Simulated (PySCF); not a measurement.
# C4H8Ge: a tour of settings, part 2 of 2

PySCF 2.14.0. Atoms count from 0. The steps go on from the part before.

## 6. Spin-spin couplings: PBE0/pcseg-1

The job: settings as JSON, then the geometry in Å.

```
{"job": {"kind": "j", "xc": "PBE0", "basis": "pcseg-1", "scf": {"aux": "def2-qzvpp-jkfit"}}, "charge": 0, "multiplicity": 1}
C     -0.783938    -1.101906     0.324202
C      0.530946    -1.227567     0.380088
C      1.426331    -0.072188     0.040714
Ge     0.148430     1.372360    -0.419696
C     -1.413309     0.198825    -0.080435
H     -1.443336    -1.924434     0.565253
H      1.000261    -2.157943     0.669530
H      2.064174     0.172118     0.891851
H      2.090658    -0.339525    -0.782799
H      0.225848     2.583130     0.471037
H      0.256903     1.876158    -1.833936
H     -2.044310     0.055231    -0.959204
H     -2.063046     0.566228     0.715666
```

Level: PBE0/pcseg-1 indirect spin-spin coupling, non-relativistic, gas phase.

The log of the run:

```text
final grid: 100848 points
cycle   1  E = -2233.4533934544  dE = -1.156e-01  |g| = 3.697e-01  |ddm| = 3.594e+00
cycle   2  E = -2233.4389739107  dE =  1.442e-02  |g| = 4.305e-01  |ddm| = 8.269e-01
cycle   3  E = -2233.4906398001  dE = -5.167e-02  |g| = 3.642e-02  |ddm| = 4.677e-01
cycle   4  E = -2233.4909818047  dE = -3.420e-04  |g| = 1.045e-02  |ddm| = 5.392e-02
cycle   5  E = -2233.4910080512  dE = -2.625e-05  |g| = 3.295e-03  |ddm| = 1.724e-02
cycle   6  E = -2233.4910111005  dE = -3.049e-06  |g| = 5.423e-04  |ddm| = 4.666e-03
cycle   7  E = -2233.4910111807  dE = -8.018e-08  |g| = 1.040e-04  |ddm| = 8.079e-04
cycle   8  E = -2233.4910111836  dE = -2.893e-09  |g| = 1.569e-05  |ddm| = 1.527e-04
cycle   9  E = -2233.4910111836  dE = -1.455e-11  |g| = 1.530e-05  |ddm| = 3.149e-05
converged SCF energy = -2233.4910111836

Indirect spin-spin couplings (Hz)
  i      j    bonds     total        FC       PSO       DSO        SD
  0 C    1 C    1     92.340   101.593    -9.491     0.238         -
  0 C    2 C    2      2.379     2.660    -0.304     0.024         -
  0 C    4 C    1     51.314    52.278    -1.260     0.295         -
  0 C    5 H    1    157.687   156.747    -0.027     0.968         -
  0 C    6 H    2      0.220     1.852    -1.250    -0.383         -
  0 C    7 H    3      8.963     9.137     0.133    -0.308         -
  0 C    8 H    3      8.969     9.144     0.135    -0.309         -
  0 C    9 H    3      1.270     1.860     0.051    -0.640         -
  0 C   10 H    3      1.247     1.835     0.051    -0.639         -
  0 C   11 H    2     -7.745    -7.851     0.057     0.048         -
  0 C   12 H    2     -7.785    -7.892     0.059     0.049         -
  1 C    2 C    1     51.294    52.258    -1.260     0.295         -
  1 C    4 C    2      2.378     2.659    -0.304     0.024         -
  1 C    5 H    2      0.218     1.850    -1.250    -0.383         -
  1 C    6 H    1    157.723   156.783    -0.027     0.967         -
  1 C    7 H    2     -7.786    -7.894     0.059     0.049         -
  1 C    8 H    2     -7.753    -7.859     0.057     0.048         -
  1 C    9 H    3      1.270     1.860     0.051    -0.640         -
  1 C   10 H    3      1.248     1.836     0.051    -0.638         -
  1 C   11 H    3      8.963     9.137     0.135    -0.309         -
  1 C   12 H    3      8.971     9.146     0.133    -0.308         -
  2 C    4 C    2      6.363     6.565    -0.199    -0.003         -
  2 C    5 H    3      8.483     8.630     0.269    -0.416         -
  2 C    6 H    2      4.353     4.280     0.181    -0.108         -
  2 C    7 H    1    142.168   139.948     1.047     1.173         -
  2 C    8 H    1    142.223   140.004     1.045     1.173         -
  2 C    9 H    2      4.276     4.950     0.019    -0.694         -
  2 C   10 H    2      4.280     4.954     0.019    -0.694         -
  2 C   11 H    3     -0.444    -0.191     0.122    -0.376         -
  2 C   12 H    3     -0.473    -0.221     0.121    -0.374         -
  4 C    5 H    2      4.349     4.276     0.181    -0.108         -
  4 C    6 H    3      8.483     8.630     0.269    -0.416         -
  4 C    7 H    3     -0.473    -0.221     0.121    -0.374         -
  4 C    8 H    3     -0.446    -0.192     0.122    -0.376         -
  4 C    9 H    2      4.282     4.957     0.019    -0.694         -
  4 C   10 H    2      4.270     4.944     0.019    -0.694         -
  4 C   11 H    1    142.237   140.018     1.045     1.173         -
  4 C   12 H    1    142.168   139.947     1.047     1.174         -
  5 H    6 H    3      6.236     6.525     0.172    -0.462         -
  5 H    7 H    4     -3.512    -2.973     1.087    -1.627         -
  5 H    8 H    4     -3.491    -2.951     1.088    -1.628         -
  5 H    9 H    4     -0.726     0.661     0.767    -2.153         -
  5 H   10 H    4     -0.723     0.659     0.766    -2.148         -
  5 H   11 H    3      3.337     3.120     0.566    -0.349         -
  5 H   12 H    3      3.327     3.112     0.570    -0.355         -
  6 H    7 H    3      3.326     3.111     0.569    -0.355         -
  6 H    8 H    3      3.337     3.120     0.566    -0.350         -
  6 H    9 H    4     -0.727     0.660     0.767    -2.153         -
  6 H   10 H    4     -0.723     0.659     0.766    -2.148         -
  6 H   11 H    4     -3.493    -2.953     1.088    -1.628         -
  6 H   12 H    4     -3.512    -2.972     1.087    -1.627         -
  7 H    8 H    2    -16.399   -16.984     2.045    -1.461         -
  7 H    9 H    3      2.782     2.968    -0.025    -0.161         -
  7 H   10 H    3      0.910     3.352     0.731    -3.173         -
  7 H   11 H    4      2.063     3.216     1.055    -2.207         -
  7 H   12 H    4      1.047     1.723     0.581    -1.257         -
  8 H    9 H    3      0.874     3.309     0.730    -3.164         -
  8 H   10 H    3      2.782     2.970    -0.024    -0.164         -
  8 H   11 H    4      1.002     1.685     0.587    -1.270         -
  8 H   12 H    4      2.063     3.216     1.055    -2.207         -
  9 H   10 H    2      5.975     9.524     0.543    -4.092         -
  9 H   11 H    3      0.877     3.311     0.730    -3.164         -
  9 H   12 H    3      2.784     2.969    -0.025    -0.160         -
 10 H   11 H    3      2.783     2.971    -0.024    -0.164         -
 10 H   12 H    3      0.909     3.351     0.731    -3.173         -
 11 H   12 H    2    -16.402   -16.987     2.045    -1.460         -
```

It took 13 s on 1 thread of Arm Neoverse V1, shared host; peak memory 0.71 GiB.

This basis has no tight s functions, so the Fermi-contact terms are rough.

Key values: J(C0,H5) 157.7 Hz, J(C2,H7) 142.2 Hz, J(C0,C1) 92.3 Hz (means over like pairs).

## 7. Comparing the runs: spin-spin couplings

Couplings (Hz), each a mean over the pairs like the one named, with basis size and wall time:

| run | C0–H5 | C2–H7 | C0–C1 | C0–C4 | H7–H8 | C0–H11 | C0–H7 | functions | time |
| --- | --- | --- | --- | --- | --- | --- | --- | --- | --- |
| PBE0/6-31G | 162.7 | 147.0 | 91.5 | 50.1 | -24.4 | -11.2 | 11.0 | 79 | 8.4 s |
| PBE0/pcseg-1 | 157.7 | 142.2 | 92.3 | 51.3 | -16.4 | -7.8 | 9.0 | 123 | 13 s |

## 8. Results

The summary covers parts 1 to 2.

```
                                                               quantity                                            value
¹³C shifts against TMS (PBE0/pcSseg-1, means over atoms taken as alike)                                  138.5, 18.6 ppm
 ¹H shifts against TMS (PBE0/pcSseg-1, means over atoms taken as alike)                             6.16, 4.20, 1.91 ppm
                              ⁷³Ge shifts against GeMe4 (PBE0/pcSseg-1)                                         -136 ppm
                                        lowest singlet (PBE0/def2-SVPD)                      6.50 eV (191 nm), f = 0.005
                               brightest single state of those computed                      state 3, 7.14 eV, f = 0.132
                                                         lowest triplet                                          4.45 eV
                             largest coupling of the table (PBE0/6-31G)                          ¹J(C,H) C0–H5, 162.7 Hz
                                range of J(C0,H5), mean over like pairs                                157.7 to 162.7 Hz
                                          property runs in this session  5, of which 1 failed and 0 gave unsound results
```

In words: Single values in the summary come from the first run of each kind that ended normally (PBE0/pcSseg-1; PBE0/def2-SVPD; PBE0/6-31G), which need not be the best level. The most deshielded hydrogen is H5, H6 (mean) (hydrogen on an alkene CH), at 6.16 ppm: a vinylic proton, deshielded by the sp2 carbon and the C=C anisotropy. At PBE0/pcSseg-1: The widest tensor belongs to Ge3: span 231 ppm, with a paramagnetic part of -1287 ppm. The first singlet state (HOMO→LUMO 0.95) lies at 6.50 eV and is weak; of the 6 states computed, the strongest absorption comes from state 3 at 7.14 eV. The lowest triplet lies 2.05 eV below the lowest singlet (triplets in Tamm-Dancoff, singlets in full TDDFT). States above −ε(HOMO) lie where TDDFT describes them poorly and they hang on the basis; the brightest is among them. In the run at PBE0/6-31G, the largest coupling of the table is C0–H5 (mean over like pairs), 162.7 Hz, of which the Fermi-contact term gives 161.4 Hz. Couplings across rotatable bonds belong to this one conformer; where others are populated, the observed values are averages. The coupling C0–H5, as a mean over pairs of its kind, runs from 157.7 Hz (PBE0/pcseg-1) to 162.7 Hz (PBE0/6-31G). Spin-orbit coupling is left out, which matters for shieldings and couplings at and beside the heavy atoms. Couplings from bases without tight functions are rough.
